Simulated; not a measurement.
# BaAlSi: a listed cell, distorted in several ways

Aim: see how energy, forces, stress and gap of BaAlSi answer to random distortions, further strains and shifts, swapped elements. Nothing is relaxed unless a step says so.

Method: DFT PBEsol, scalar-relativistic, plane waves, PAW.

**1. The structure to begin with**

It takes space group P-6m2 (No. 187, hexagonal). The conventional cell has a = 4.308 Å, b = 4.308 Å, c = 5.226 Å, α = 90.00°, β = 90.00°, γ = 120.00°. Around Ba (site symmetry -6m2) lie 6 Al at 3.61 Å and 6 Si at 3.61 Å. Al (site symmetry -6m2) is surrounded by 3 Si at 2.49 Å. Si (site symmetry -6m2) is surrounded by 3 Al at 2.49 Å.

Coordinates:

```
Ba Al Si
1.0
     4.30761    0.00000    0.00000
    -2.15381    3.73050    0.00000
     0.00000    0.00000    5.22585
Ba Al Si
1 1 1
Direct
  0.00000 0.00000 0.00000
  0.66667 0.33333 0.50000
  0.33333 0.66667 0.50000
```

The structure comes from the Materials Project (structure only).

**2. Random moves and strain, cell strained**

The change: strain xx, yy, zz, yz, xz, xy = +3.1, +0.5, +2.9, +1.9, +3.0, -1.1 %; atoms moved by 0.15 Å root mean square, at most 0.18 Å.

Contents of input.yaml:

```yaml
crystal:
  lattice:
    - [4.4415812274, -0.0452730275, 0.1292284326]
    - [-2.2599982057, 3.7727624789, 0.0045866239]
    - [0.1567756491, 0.0969396097, 5.3775092812]
  atoms:
    - { symbol: Ba, position: [-0.0243809628, -0.0204771285, -0.0062860527] }
    - { symbol: Al, position: [0.7035242324, 0.3254255503, 0.5047973011] }
    - { symbol: Si, position: [0.3208567305, 0.6950515782, 0.5014887516] }
basis:
  ecutwfc: 420
kpoints:
  mp_grid: { grid: [10, 10, 8] }
hamiltonian:
  xc: pbesol
scf:
  occupations: { method: gaussian, width: 0.1 }
output:
  forces: true
  stress: true
  eigenvalues: true
```

**3. A distortion of lower symmetry**

Contents of input.yaml:

```yaml
crystal:
  lattice:
    - [4.4641962031, 0.0, 0.0]
    - [-2.2320981016, 3.8661073194, 0.0]
    - [0.0, 0.0, 5.5725904473]
  atoms:
    - { symbol: Ba, position: [0.0, 0.0, -0.0478473374] }
    - { symbol: Al, position: [0.66666667, 0.33333333, 0.4825009937] }
    - { symbol: Si, position: [0.33333333, 0.66666667, 0.5653463438] }
basis:
  ecutwfc: 420
kpoints:
  mp_grid: { grid: [9, 9, 8] }
hamiltonian:
  xc: pbesol
scf:
  occupations: { method: gaussian, width: 0.1 }
output:
  forces: true
  stress: true
  eigenvalues: true
```

**4. A distortion of lower symmetry**

Contents of input.yaml:

```yaml
crystal:
  lattice:
    - [4.6149196317, 0.0, 0.0]
    - [-2.3074598158, 3.9966376375, 0.0]
    - [0.0, 0.0, 5.1283405163]
  atoms:
    - { symbol: Ba, position: [0.0, 0.0, -0.0220030983] }
    - { symbol: Al, position: [0.66666667, 0.33333333, 0.4555961204] }
    - { symbol: Si, position: [0.33333333, 0.66666667, 0.5664069779] }
basis:
  ecutwfc: 420
kpoints:
  mp_grid: { grid: [9, 9, 8] }
hamiltonian:
  xc: pbesol
scf:
  occupations: { method: gaussian, width: 0.1 }
output:
  forces: true
  stress: true
  eigenvalues: true
```

**5. A distortion of lower symmetry**

Contents of input.yaml:

```yaml
crystal:
  lattice:
    - [4.4918941638, -0.0261041434, 0.0]
    - [-2.2685539332, 3.7028557949, 0.0]
    - [0.0, 0.0, 5.5154195939]
  atoms:
    - { symbol: Ba, position: [0.0080781469, 0.0062160794, 0.0] }
    - { symbol: Al, position: [0.6586235723, 0.3236989978, 0.5] }
    - { symbol: Si, position: [0.3332982808, 0.6700849228, 0.5] }
basis:
  ecutwfc: 420
kpoints:
  mp_grid: { grid: [10, 10, 8] }
hamiltonian:
  xc: pbesol
scf:
  occupations: { method: gaussian, width: 0.1 }
output:
  forces: true
  stress: true
  eigenvalues: true
```

**6. Substitution of an element, cell strained: Al → B, first probe**

Contents of input.yaml:

```yaml
crystal:
  lattice:
    - [4.0627719282, 0.0, 0.0]
    - [-2.0313859641, 3.5184636997, 0.0]
    - [0.0, 0.0, 4.9288201793]
  atoms:
    - { symbol: Ba, position: [0.0, 0.0, 0.0] }
    - { symbol: B, position: [0.66666667, 0.33333333, 0.5] }
    - { symbol: Si, position: [0.33333333, 0.66666667, 0.5] }
basis:
  ecutwfc: 420
kpoints:
  mp_grid: { grid: [6, 6, 4] }
hamiltonian:
  xc: pbesol
scf:
  occupations: { method: gaussian, width: 0.1 }
output:
  forces: true
  stress: true
  eigenvalues: true
```

**7. One element swapped, cell strained: Al → B**

Edit input.yaml of step 6 so:

```diff
@@ -12,3 +12,3 @@
 kpoints:
-  mp_grid: { grid: [6, 6, 4] }
+  mp_grid: { grid: [12, 12, 8] }
 hamiltonian:
```

Q: Predict the outcome of this session. Wanted: for each run, case; energy; pressure; largest force.

As calculated:

| step | case | energy (meV/atom) | pressure (GPa) | largest force (eV/Å) | gap on the mesh (eV) |
| --- | --- | --- | --- | --- | --- |
| 2 | random moves and strain, cell strained | +0.0 | -2.3 | 1.76 | 0.00 |
| 3 | a distortion of lower symmetry | -14.7* | -5.0 | 0.57 | 0.00 |
| 4 | a distortion of lower symmetry | -3.8* | -5.7 | 0.56 | 0.00 |
| 5 | a distortion of lower symmetry | -90.9 | -4.3 | 0.72 | 0.00 |
| 7 | one element swapped, cell strained: Al → B | n/a | -10.4 | 0.00 | 0.00 |

Energies are counted from step 2, with the smearing taken to zero; a star marks another k mesh, which can shift energies by itself, so starred rows don't rank against the others. Other atoms or functionals have another zero of energy (n/a). A gap of 0.00 means none on the mesh at this level.

What this shows: Among the distorted cells of the listed formula and level the largest force, 1.76 eV/Å, acts on Al2 in step 2. The distorted cells of the listed formula and level show no gap on the mesh.

Cost: 6 timed runs behind this (PBEsol single point; inputs of 3 atoms) needed 1.7 to 33 s of wall time each (median 7.1 s), on one thread (processor not recorded). The program was a development build.
